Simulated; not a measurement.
# Ba3Br2: one candidate structure, part 3 of 3

Where does Ba3Br2 go from the start given, anti-tetradymite type (R-3m, No. 166)?

DFT PBE, scalar-relativistic, plane waves, PAW.

**4. The relaxation**

Contents of input.yaml:

```yaml
crystal:
  lattice:
    - [2.3252184037, 1.3424654713, 11.9053840234]
    - [-2.3252184037, 1.3424654713, 11.9053840234]
    - [0.0, -2.6849309426, 11.9053840234]
  atoms:
    - { symbol: Ba, position: [0.0, 0.0, 0.0] }
    - { symbol: Ba, position: [0.217345955, 0.217345955, 0.217345955] }
    - { symbol: Ba, position: [0.782654045, 0.782654045, 0.782654045] }
    - { symbol: Br, position: [0.3861763793, 0.3861763793, 0.3861763793] }
    - { symbol: Br, position: [0.6138236207, 0.6138236207, 0.6138236207] }
basis:
  ecutwfc: 420
kpoints:
  mp_grid: { grid: [12, 12, 12] }
hamiltonian:
  xc: pbe
scf:
  occupations: { method: gaussian, width: 0.1 }
output:
  forces: true
  stress: true
  eigenvalues: true
relax:
  adjacent_minimum: "off"
  f_tol: 0.01
  max_steps: 80
  cell: { stress_tol: 0.05 }
```

Launch:

```sh
dft run input.yaml --threads 1 --pin off --max-ram 2560MiB --backend cpu --events-out ev --progress --plain --runs-dir out
```

Output:

```text
Warning: RAYON_NUM_THREADS=1 ignored (pool sized by the plan → 1); use --threads N
basis.fft_grid_basis auto: the FFT boxes are laid along the combinations [[1, 0, -1], [0, 1, -1], [0, 0, 1]] of the cell's own vectors, 4.650, 4.650 and 12.204 Å long. The dense box has 32×32×90 points. Along the cell's own vectors, as sized, it would have 90×90×90, 7.91 times as many. Of the 12 symmetry operations that the crystal satisfies within crystal.symmetry.tolerance (time reversal apart; of a slab, those that keep its plane) the dense box along the cell's own vectors carries 12, and the one as laid loses 8 of those. basis.fft_grid_basis: typed keeps the cell's own vectors: state it where this run's energies or levels are differenced outside the engine with another run's, or held beside a run that keeps those vectors.
Engine: dft, x86_64-unknown-linux-gnu
Pseudopotentials: kind: paw
Pseudopotential: Ba, paw, valence charge 10, recommended cutoff 420 eV (normal), Ba.paw
Pseudopotential: Br, paw, valence charge 7, recommended cutoff 420 eV (normal), Br.paw
Functional definition: PBE
  parameter kappa = 0.804
  parameter beta = 0.06672455060314922
  exchange = pbe_x(kappa = kappa, mu = beta*pi^2/3)
  correlation = pbe_c(beta = beta)
Crystal: 5 atoms, lattice volume = 222.978 Å³
Basis set: ecut = 420 eV, 4365 PW (Γ), FFT grids on a1−a3, a2−a3, a3, exchange–correlation on 64×64×180 points (8 copies of the dense FFT grid, shifted against one another)
Bands: 27, of which v1, the nominal top of the filled ones, is band 22 counted from 1 (21 counted from 0)
Symmetry: 12 space group operations
Space group: R-3m (ITA 166), of the structure as read, at distance tolerance 6.1e-5 Å
k-points: 189 of 1728
Non-local potential: Ba, projectors of the file, l = 0: 3, l = 1: 2, l = 2: 2, l = 3: 2
Non-local potential: Br, projectors of the file, l = 0: 2, l = 1: 2, l = 2: 2
PAW form: soft (Blöchl's): semilocal exchange-correlation on the pseudo side does not see the compensation charge
PAW one-centre angular grid: Ba, 194 points (default); XC on 64 Gauss nodes
PAW one-centre angular grid: Br, 110 points (default); XC on 64 Gauss nodes
Initial density: superposition of atomic densities (neutral atoms: chi_scale 0, normalization atom), corrected by the library's trained network
Initial wavefunctions: pseudopotential atomic-orbital guess
Functional: x = pbe(κ = 0.804, μ = 0.2195149727645171), c = pbe(β = 0.06672455060314922)
SCF iter   1: F=—  HF=-23421.250263 eV  |F-HF|=—  |Δ(HF+E_count)|=         —  Δρ=2.18e-3  dr2=1.91e-1  ethr=1.77e-3  ⟨swp⟩=11.1  Hψ=31648  notcnv=0
preconditioner: auto → Kerker (q_TF=auto, 2.082 Å⁻¹)  [metal: Δε(μ)=0.002 eV  Ē_g=5.222 eV  σ=0.100 eV  W_gap=0.01  n_scr=36 (ndim 8)  ℏωp=9.9 eV  f_vac=0.000  D(μ)=4.68/eV (n_scr^D=30)]
SCF iter   2: F=—  HF=-23421.242587 eV  |F-HF|=—  |Δ(HF+E_count)|=   7.68e-3  Δρ=1.45e-3  dr2=7.76e-2  ethr=4.34e-4  ⟨swp⟩=1.2  Hψ=6664  notcnv=0
SCF iter   3: F=—  HF=-23421.237283 eV  |F-HF|=—  |Δ(HF+E_count)|=   5.30e-3  Δρ=4.11e-4  dr2=8.59e-4  ethr=1.76e-4  ⟨swp⟩=1.5  Hψ=5198  notcnv=0
SCF iter   4: F=—  HF=-23421.237339 eV  |F-HF|=—  |Δ(HF+E_count)|=   5.70e-5  Δρ=1.37e-4  dr2=1.37e-4  ethr=1.95e-6  ⟨swp⟩=2.4  Hψ=8372  notcnv=0
SCF iter   5: F=—  HF=-23421.237347 eV  |F-HF|=—  |Δ(HF+E_count)|=   7.35e-6  Δρ=5.78e-5  dr2=1.64e-5  ethr=3.12e-7  ⟨swp⟩=2.5  Hψ=8301  notcnv=0
SCF iter   6: F=—  HF=-23421.237402 eV  |F-HF|=—  |Δ(HF+E_count)|=   5.47e-5  Δρ=1.23e-5  dr2=1.49e-6  ethr=3.73e-8  ⟨swp⟩=2.4  Hψ=7936  notcnv=0
SCF iter   7: F=—  HF=-23421.237402 eV  |F-HF|=—  |Δ(HF+E_count)|=   4.16e-8  Δρ=3.74e-6  dr2=1.05e-7  ethr=3.39e-9  ⟨swp⟩=2.5  Hψ=7796  notcnv=0
SCF iter   8: F=-23421.237402 eV  HF=-23421.237402 eV  |F-HF|=4.44e-10  |Δ(HF+E_count)|=   1.88e-8  Δρ=1.28e-6  dr2=9.59e-9  ethr=2.27e-10  ⟨swp⟩=8.5  Hψ=24908  notcnv=0
SCF 1 converged in 8 iterations: F = -23421.237402 eV  dr2 = 9.59e-9
relax step   1: F+E_penalty+E_count = -23421.23740160 eV  Δ(F+E_penalty+E_count) = +0.000e0 eV  max|allowed force component| = 3.201e-2 eV/Å  Δτ_max = 0.0000 Å  P = -0.030 GPa  Ω = 222.978 Å³  (8 SCF iters, dr2 threshold 1.00e-7 eV, accepted)
Crystal: 5 atoms, lattice volume = 222.278 Å³
Basis set: ecut = 420 eV, 4353 PW (Γ), FFT grids on a1−a3, a2−a3, a3, exchange–correlation on 64×64×180 points (8 copies of the dense FFT grid, shifted against one another)
Initial density: handed on by an earlier stage of this run
Initial wavefunctions: those handed on with the density
iter 1 solved again at ethr=1.32e-5 eV; its pass at ethr=3.10e-3 eV (dr2=5.81e-3 eV) is discarded
SCF iter   1: F=—  HF=-23421.240940 eV  |F-HF|=—  |Δ(HF+E_count)|=         —  Δρ=7.96e-4  dr2=6.82e-3  ethr=1.32e-5  ⟨swp⟩=2.5  Hψ=31445  notcnv=0
preconditioner: auto → Kerker (q_TF=auto, 2.083 Å⁻¹)  [metal: Δε(μ)=0.002 eV  Ē_g=5.267 eV  σ=0.100 eV  W_gap=0.01  n_scr=36 (ndim 8)  ℏωp=10.0 eV  f_vac=0.000  D(μ)=4.69/eV (n_scr^D=30)]
SCF iter   2: F=—  HF=-23421.239966 eV  |F-HF|=—  |Δ(HF+E_count)|=   9.74e-4  Δρ=4.76e-4  dr2=2.98e-3  ethr=1.32e-5  ⟨swp⟩=1.0  Hψ=5104  notcnv=0
SCF iter   3: F=—  HF=-23421.239242 eV  |F-HF|=—  |Δ(HF+E_count)|=   7.24e-4  Δρ=9.95e-5  dr2=7.89e-5  ethr=6.78e-6  ⟨swp⟩=2.1  Hψ=6796  notcnv=0
SCF iter   4: F=—  HF=-23421.239230 eV  |F-HF|=—  |Δ(HF+E_count)|=   1.27e-5  Δρ=3.95e-5  dr2=7.92e-6  ethr=1.79e-7  ⟨swp⟩=2.1  Hψ=8600  notcnv=0
SCF iter   5: F=—  HF=-23421.239291 eV  |F-HF|=—  |Δ(HF+E_count)|=   6.10e-5  Δρ=9.23e-6  dr2=4.62e-7  ethr=1.80e-8  ⟨swp⟩=2.8  Hψ=9509  notcnv=0
SCF iter   6: F=-23421.239291 eV  HF=-23421.239291 eV  |F-HF|=6.77e-9  |Δ(HF+E_count)|=   1.32e-7  Δρ=2.89e-6  dr2=2.77e-8  ethr=1.46e-10  ⟨swp⟩=8.6  Hψ=27802  notcnv=0
SCF 2 converged in 6 iterations: F = -23421.239291 eV  dr2 = 2.77e-8
relax step   2: F+E_penalty+E_count = -23421.23929088 eV  Δ(F+E_penalty+E_count) = -1.889e-3 eV  max|allowed force component| = 1.435e-2 eV/Å  Δτ_max = 0.0163 Å  P = -0.028 GPa  Ω = 222.278 Å³  energy of the carried Pulay correction = +1.831e-5 eV  (6 SCF iters, dr2 threshold 6.40e-8 eV, accepted)
Crystal: 5 atoms, lattice volume = 220.700 Å³
Basis set: ecut = 420 eV, 4307 PW (Γ), FFT grids on a1−a3, a2−a3, a3, exchange–correlation on 64×64×180 points (8 copies of the dense FFT grid, shifted against one another)
iter 1 solved again at ethr=3.59e-5 eV; its pass at ethr=3.10e-3 eV (dr2=1.58e-2 eV) is discarded
SCF iter   1: F=—  HF=-23421.245506 eV  |F-HF|=—  |Δ(HF+E_count)|=         —  Δρ=1.21e-3  dr2=1.57e-2  ethr=3.59e-5  ⟨swp⟩=2.9  Hψ=35826  notcnv=0
preconditioner: auto → Kerker (q_TF=auto, 2.085 Å⁻¹)  [metal: Δε(μ)=0.004 eV  Ē_g=5.263 eV  σ=0.100 eV  W_gap=0.02  n_scr=38 (ndim 8)  ℏωp=10.0 eV  f_vac=0.000  D(μ)=4.54/eV (n_scr^D=30)]
SCF iter   2: F=—  HF=-23421.243427 eV  |F-HF|=—  |Δ(HF+E_count)|=   2.08e-3  Δρ=7.75e-4  dr2=6.98e-3  ethr=3.56e-5  ⟨swp⟩=1.0  Hψ=5103  notcnv=0
SCF iter   3: F=—  HF=-23421.241911 eV  |F-HF|=—  |Δ(HF+E_count)|=   1.52e-3  Δρ=2.12e-4  dr2=3.46e-4  ethr=1.59e-5  ⟨swp⟩=2.0  Hψ=6683  notcnv=0
SCF iter   4: F=—  HF=-23421.241964 eV  |F-HF|=—  |Δ(HF+E_count)|=   5.27e-5  Δρ=9.11e-5  dr2=8.45e-5  ethr=7.86e-7  ⟨swp⟩=2.9  Hψ=9935  notcnv=0
SCF iter   5: F=—  HF=-23421.241956 eV  |F-HF|=—  |Δ(HF+E_count)|=   7.84e-6  Δρ=2.69e-5  dr2=3.56e-6  ethr=1.92e-7  ⟨swp⟩=2.0  Hψ=6523  notcnv=0
SCF iter   6: F=—  HF=-23421.242018 eV  |F-HF|=—  |Δ(HF+E_count)|=   6.17e-5  Δρ=6.41e-6  dr2=1.77e-7  ethr=8.10e-9  ⟨swp⟩=2.0  Hψ=8721  notcnv=0
SCF iter   7: F=-23421.242018 eV  HF=-23421.242018 eV  |F-HF|=3.34e-9  |Δ(HF+E_count)|=   8.21e-8  Δρ=1.63e-6  dr2=1.62e-8  ethr=7.09e-11  ⟨swp⟩=9.0  Hψ=29214  notcnv=0
SCF 3 converged in 7 iterations: F = -23421.242018 eV  dr2 = 1.62e-8
relax step   3: F+E_penalty+E_count = -23421.24201797 eV  Δ(F+E_penalty+E_count) = -2.727e-3 eV  max|allowed force component| = 9.470e-3 eV/Å  Δτ_max = 0.0218 Å  P = +0.019 GPa  Ω = 220.700 Å³  energy of the carried Pulay correction = +5.979e-5 eV  (7 SCF iters, dr2 threshold 3.12e-8 eV, accepted)
Crystal: 5 atoms, lattice volume = 221.338 Å³
Basis set: ecut = 420 eV, 4313 PW (Γ), FFT grids on a1−a3, a2−a3, a3, exchange–correlation on 64×64×180 points (8 copies of the dense FFT grid, shifted against one another)
iter 1 solved again at ethr=2.55e-5 eV; its pass at ethr=3.10e-3 eV (dr2=1.12e-2 eV) is discarded
SCF iter   1: F=—  HF=-23421.242956 eV  |F-HF|=—  |Δ(HF+E_count)|=         —  Δρ=5.08e-4  dr2=1.17e-2  ethr=2.55e-5  ⟨swp⟩=2.6  Hψ=29946  notcnv=0
preconditioner: auto → Kerker (q_TF=auto, 2.084 Å⁻¹)  [metal: Δε(μ)=0.002 eV  Ē_g=5.265 eV  σ=0.100 eV  W_gap=0.01  n_scr=38 (ndim 8)  ℏωp=10.0 eV  f_vac=0.000  D(μ)=4.45/eV (n_scr^D=30)]
SCF iter   2: F=—  HF=-23421.242398 eV  |F-HF|=—  |Δ(HF+E_count)|=   5.58e-4  Δρ=2.80e-4  dr2=3.83e-3  ethr=2.55e-5  ⟨swp⟩=1.0  Hψ=5103  notcnv=0
SCF iter   3: F=—  HF=-23421.242121 eV  |F-HF|=—  |Δ(HF+E_count)|=   2.77e-4  Δρ=4.99e-5  dr2=2.90e-5  ethr=8.70e-6  ⟨swp⟩=1.0  Hψ=5109  notcnv=0
SCF iter   4: F=—  HF=-23421.242123 eV  |F-HF|=—  |Δ(HF+E_count)|=   1.87e-6  Δρ=1.83e-5  dr2=1.81e-6  ethr=6.59e-8  ⟨swp⟩=2.1  Hψ=9250  notcnv=0
SCF iter   5: F=—  HF=-23421.242182 eV  |F-HF|=—  |Δ(HF+E_count)|=   5.92e-5  Δρ=5.04e-6  dr2=1.72e-7  ethr=4.11e-9  ⟨swp⟩=2.7  Hψ=9396  notcnv=0
SCF iter   6: F=-23421.242182 eV  HF=-23421.242182 eV  |F-HF|=4.42e-9  |Δ(HF+E_count)|=   4.90e-8  Δρ=1.53e-6  dr2=9.86e-9  ethr=3.98e-11  ⟨swp⟩=8.4  Hψ=28686  notcnv=0
SCF 4 converged in 6 iterations: F = -23421.242182 eV  dr2 = 9.86e-9
relax step   4: F+E_penalty+E_count = -23421.24218213 eV  Δ(F+E_penalty+E_count) = -1.642e-4 eV  max|allowed force component| = 1.833e-2 eV/Å  Δτ_max = 0.0091 Å  P = -0.009 GPa  Ω = 221.338 Å³  energy of the carried Pulay correction = +4.298e-5 eV  (6 SCF iters, dr2 threshold 1.75e-8 eV, accepted)
Crystal: 5 atoms, lattice volume = 221.105 Å³
Basis set: ecut = 420 eV, 4319 PW (Γ), FFT grids on a1−a3, a2−a3, a3, exchange–correlation on 64×64×180 points (8 copies of the dense FFT grid, shifted against one another)
iter 1 solved again at ethr=5.46e-5 eV; its pass at ethr=3.10e-3 eV (dr2=2.40e-2 eV) is discarded
SCF iter   1: F=—  HF=-23421.244046 eV  |F-HF|=—  |Δ(HF+E_count)|=         —  Δρ=6.75e-4  dr2=2.48e-2  ethr=5.46e-5  ⟨swp⟩=2.0  Hψ=29881  notcnv=0
preconditioner: auto → Kerker (q_TF=auto, 2.085 Å⁻¹)  [metal: Δε(μ)=0.006 eV  Ē_g=5.269 eV  σ=0.100 eV  W_gap=0.03  n_scr=38 (ndim 8)  ℏωp=10.0 eV  f_vac=0.000  D(μ)=4.64/eV (n_scr^D=30)]
SCF iter   2: F=—  HF=-23421.242938 eV  |F-HF|=—  |Δ(HF+E_count)|=   1.11e-3  Δρ=3.62e-4  dr2=7.43e-3  ethr=5.46e-5  ⟨swp⟩=1.0  Hψ=5103  notcnv=0
SCF iter   3: F=—  HF=-23421.242437 eV  |F-HF|=—  |Δ(HF+E_count)|=   5.01e-4  Δρ=6.46e-5  dr2=5.71e-5  ethr=1.69e-5  ⟨swp⟩=1.0  Hψ=5107  notcnv=0
SCF iter   4: F=—  HF=-23421.242442 eV  |F-HF|=—  |Δ(HF+E_count)|=   4.91e-6  Δρ=2.22e-5  dr2=3.20e-6  ethr=1.30e-7  ⟨swp⟩=2.1  Hψ=9294  notcnv=0
SCF iter   5: F=—  HF=-23421.242500 eV  |F-HF|=—  |Δ(HF+E_count)|=   5.80e-5  Δρ=6.78e-6  dr2=3.49e-7  ethr=7.28e-9  ⟨swp⟩=2.0  Hψ=6232  notcnv=0
SCF iter   6: F=—  HF=-23421.242500 eV  |F-HF|=—  |Δ(HF+E_count)|=   6.67e-8  Δρ=2.27e-6  dr2=3.83e-8  ethr=7.92e-10  ⟨swp⟩=2.3  Hψ=8544  notcnv=0
SCF iter   7: F=-23421.242500 eV  HF=-23421.242500 eV  |F-HF|=1.24e-10  |Δ(HF+E_count)|=   2.53e-9  Δρ=7.88e-7  dr2=2.67e-9  ethr=4.77e-11  ⟨swp⟩=8.0  Hψ=27852  notcnv=0
SCF 5 converged in 7 iterations: F = -23421.242500 eV  dr2 = 2.67e-9
relax step   5: F+E_penalty+E_count = -23421.24250036 eV  Δ(F+E_penalty+E_count) = -3.182e-4 eV  max|allowed force component| = 3.657e-3 eV/Å  Δτ_max = 0.0077 Å  P = -0.017 GPa  Ω = 221.105 Å³  energy of the carried Pulay correction = +4.911e-5 eV  (7 SCF iters, dr2 threshold 2.10e-8 eV, accepted)
Initial wavefunctions: pseudopotential atomic-orbital guess (no wavefunctions were taken with the density)
iter 1 solved again at ethr=2.21e-6 eV; its pass at ethr=3.10e-3 eV (dr2=9.72e-4 eV) is discarded
SCF iter   1: F=—  HF=-23421.242343 eV  |F-HF|=—  |Δ(HF+E_count)|=         —  Δρ=1.05e-5  dr2=3.41e-8  ethr=2.21e-6  ⟨swp⟩=3.4  Hψ=45131  notcnv=0
eigensolver tolerance schedule: the retry pair's looser diagonalisation over-reported the residual by 28533.33 of it (diagonalisation noise at an unbounded share of the residual, at the tolerance the schedule requests for it); recorded, not acted on — ethr = c·dr2/N_el stays at c = 1.0e-1
preconditioner: auto → Kerker (q_TF=auto, 2.085 Å⁻¹)  [metal: Δε(μ)=0.001 eV  Ē_g=5.264 eV  σ=0.100 eV  W_gap=0.01  n_scr=38 (ndim 8)  ℏωp=10.0 eV  f_vac=0.000  D(μ)=4.50/eV (n_scr^D=30)]
SCF iter   2: F=—  HF=-23421.242437 eV  |F-HF|=—  |Δ(HF+E_count)|=   9.42e-5  Δρ=5.66e-6  dr2=1.00e-8  ethr=7.74e-11  ⟨swp⟩=4.5  Hψ=17114  notcnv=0
SCF iter   3: F=—  HF=-23421.242438 eV  |F-HF|=—  |Δ(HF+E_count)|=   8.88e-8  Δρ=8.28e-7  dr2=6.89e-10  ethr=2.27e-11  ⟨swp⟩=2.0  Hψ=8732  notcnv=0
SCF iter   4: F=—  HF=-23421.242438 eV  |F-HF|=—  |Δ(HF+E_count)|=   1.63e-9  Δρ=2.06e-7  dr2=1.67e-10  ethr=1.56e-12  ⟨swp⟩=2.3  Hψ=7954  notcnv=0
SCF iter   5: F=-23421.242438 eV  HF=-23421.242438 eV  |F-HF|=7.28e-12  |Δ(HF+E_count)|=  2.18e-11  Δρ=5.20e-8  dr2=1.33e-11  ethr=1.00e-12  ⟨swp⟩=7.0  Hψ=22564  notcnv=0
SCF 6 converged in 5 iterations: F = -23421.242438 eV  dr2 = 1.33e-11
relax step   6: F+E_penalty+E_count = -23421.24243759 eV  Δ(F+E_penalty+E_count) = +6.277e-5 eV  max|allowed force component| = 3.661e-3 eV/Å  Δτ_max = 0.0000 Å  P = -0.017 GPa  Ω = 221.105 Å³  stress off target by 1.90e-2 GPa  SCF on the basis re-selected at this cell (its energy is not comparable with the rows above)  (5 SCF iters)
basis re-selected at this cell: Δ(F+E_penalty+E_count) = +6.277e-5 eV, ΔP = +0.000 GPa vs the last step (what re-selecting the basis moved, of the pressure what is left beyond the Pulay correction that the steps carried, after the strain that the cell walked since its last selection, with what the two solves' SCF thresholds leave and, on support functions, any second-order correction that the steps lacked; it is no measure of the basis error at this ecutwfc). This SCF's stress stands 1.90e-2 GPa from its target on what of the cell is left free (relax.cell.stress_tol is 5.00e-2 GPa) and its largest allowed force component is 3.66e-3 eV/Å (relax.f_tol is 1.00e-2 eV/Å): within both
SCF converged after 5 iterations
Free energy (F): -23421.242438 eV
Harris-Foulkes:  -23421.242438 eV  (|F-HF|=7.28e-12)
Internal energy: -23421.219943 eV  (E = F + TS)
E sigma→0 (E₀):  -23421.231190 eV
Entropy (-TS):   -0.022495 eV (-4.499 meV/atom)
Fermi energy:    7.420662 eV
--- Per-component energies (eV) ---
  E_band       = -250.705623
  E_kinetic    = 770.387418
  E_local      = -1615.581167  (includes V_loc(G=0)·N_el)
  E_nonlocal   = 311.342158
  E_hartree    = 513.055198
  E_xc         = -1031.953777
  E_vxc        = -612.513001  (∫ρ·V_xc dr)
  E_paw        = -20170.727129  (= ΣΔE_a)
  E_vpaw       = -130.451403  (= ΣTr[D̂ρ^β])
  E_aug_tail   = -0.000005  (compensation charges beyond the density's cutoff)
  E_ewald      = -2197.742638
  E_smearing   = -0.022495  (= −TS)
  E_closure    = 0.000000  (closes the sum)
  Σ components = -23421.242438   (vs F -23421.242438, Δ=0.00e0)
--- Forces (eV/Å), atoms counted from 1 ---
  atom   1  Ba    -0.00000000     0.00000000    -0.00000000
  atom   2  Ba    -0.00000000    -0.00000000    -0.00064174
  atom   3  Ba     0.00000000     0.00000000     0.00064174
  atom   4  Br     0.00000000    -0.00000000    -0.00366094
  atom   5  Br    -0.00000000     0.00000000     0.00366094
  max |Σ_I F_I| component: 2.31e-18 eV/Å
--- Stress (GPa, compression-positive) ---
       -0.015557       0.000000       0.000000
        0.000000      -0.015557      -0.000000
        0.000000      -0.000000      -0.019034
  P = ⅓ Tr σ = -0.0167 GPa (-0.167 kbar)
--- Band table (eV; the first three rows and the last of 189) ---
  k-point 0: bands = ["-22.0854", "-21.7564", "-21.7395", "-10.2683", "-10.1108", "-7.2077", "-7.2077", "-7.1172", "-7.0286", "-6.8036", "-6.7922", "-6.7922", "-6.7640", "-6.7640", "1.1567", "1.8096", "1.8118", "1.8118", "2.1453", "2.1453", "5.4551", "6.8215", "7.6733", "7.8630", "8.3080", "8.3868", "8.3868"]
  k-point 1: bands = ["-22.0837", "-21.7548", "-21.7384", "-10.2565", "-10.1165", "-7.2203", "-7.2138", "-7.1294", "-7.0240", "-6.8155", "-6.8059", "-6.7977", "-6.7780", "-6.7679", "1.1967", "1.6795", "1.8114", "1.9180", "2.0607", "2.1310", "5.5794", "6.8656", "7.7479", "7.8527", "8.1384", "8.4702", "8.4727"]
  k-point 2: bands = ["-22.0790", "-21.7503", "-21.7354", "-10.2249", "-10.1311", "-7.2515", "-7.2305", "-7.1628", "-7.0215", "-6.8483", "-6.8409", "-6.8126", "-6.8108", "-6.7786", "1.2931", "1.5656", "1.8061", "1.8565", "1.9706", "2.0968", "5.8927", "6.9735", "7.6789", "7.9055", "8.1257", "8.5012", "8.5725"]
  k-point 188: bands = ["-22.0854", "-21.7564", "-21.7394", "-10.2696", "-10.1092", "-7.2077", "-7.2077", "-7.1560", "-6.9611", "-6.8326", "-6.7922", "-6.7922", "-6.7640", "-6.7640", "1.1786", "1.7723", "1.8133", "1.8133", "2.1432", "2.1432", "5.7298", "6.3997", "7.5499", "8.0480", "8.1445", "8.3268", "8.3268"]
--- Relaxed structure (5 steps of the walk, 5 accepted, 1 SCFs on fresh bases) ---
  F+E_penalty+E_count = -23421.24243759 eV   max|allowed force component| = 3.661e-3 eV/Å   (the final SCF, on the basis selected at the relaxed cell)
  cell:  # Å, volume = 221.1052 Å³
    - [2.289545441705681, 1.3218696770906566, 12.176142156888337]
    - [-2.289545441705681, 1.3218696770906566, 12.176142156888337]
    - [4.636539786474384e-34, -2.6437393541813132, 12.176142156888337]
  atoms:
    - { symbol: Ba, position: [6.314063492442803e-20, 6.314063492442807e-20, 6.314063492442783e-20] }
    - { symbol: Ba, position: [0.21657433918117455, 0.21657433918117455, 0.21657433918117455] }
    - { symbol: Ba, position: [0.7834256608188253, 0.7834256608188253, 0.7834256608188253] }
    - { symbol: Br, position: [0.3872028848768967, 0.3872028848768967, 0.3872028848768967] }
    - { symbol: Br, position: [0.6127971151231032, 0.6127971151231032, 0.6127971151231032] }
```

Run time: 3.5 min. Hardware: 1 thread of Intel Xeon 6975P-C (Granite Rapids), shared host; peak memory 1.1 GiB.

Step by step:

```
step  E - E(step 1) (eV/cell)  largest force component (eV/Å)  pressure (GPa)  volume (Å³)
   1                   0.0000                          0.0320           -0.03       222.98
   2                  -0.0019                          0.0143           -0.03       222.28
   3                  -0.0046                          0.0095            0.02       220.70
   4                  -0.0048                          0.0183           -0.01       221.34
   5                  -0.0051                          0.0037           -0.02       221.11
   6                  -0.0050                          0.0037           -0.02       221.11
```

Step 1 is the start. Step 6 repeats the geometry before it on a plane-wave basis chosen anew for that cell, so its energy need not be comparable with the rows above.

Lengths and angles in the start's conventional setting:

|  | before | after | change |
| --- | --- | --- | --- |
| a (Å) | 4.650 | 4.579 | -1.5 % |
| b (Å) | 4.650 | 4.579 | -1.5 % |
| c (Å) | 35.716 | 36.528 | +2.3 % |
| volume (Å³/atom) | 44.60 | 44.22 | -0.8 % |
| shortest distance (Å) | 3.282 | 3.296 | +0.4 % |
| space group (0.01 Å) | R-3m | R-3m | same |

Forces and stress were held to the start's 12 operations: a distortion of lower symmetry was not tested.

**5. Results**

This closing draws on all 3 parts. Changes of volume or cell count from the first structure of part 1.

Formation energies count from the elements, computed with the same settings in runs not shown here.

| quantity | value |
| --- | --- |
| cell (conventional) | a = 4.579 Å, b = 4.579 Å, c = 36.528 Å, α = 90.00°, β = 90.00°, γ = 120.00° |
| space group | R-3m (No. 166) |
| volume | 44.22 Å³/atom |
| gap on the mesh | none (metal) |
| formation energy from the elements | -1.250 eV/atom |

In words: The space group stayed R-3m, and from the first guess the volume went from 34.95 to 44.22 Å³/atom. With -1.25 eV/atom it lies under the elements, which doesn't yet make it stable against other compounds of them. Spin polarisation is off in the runs that give these values; a magnetic solution could lie lower.
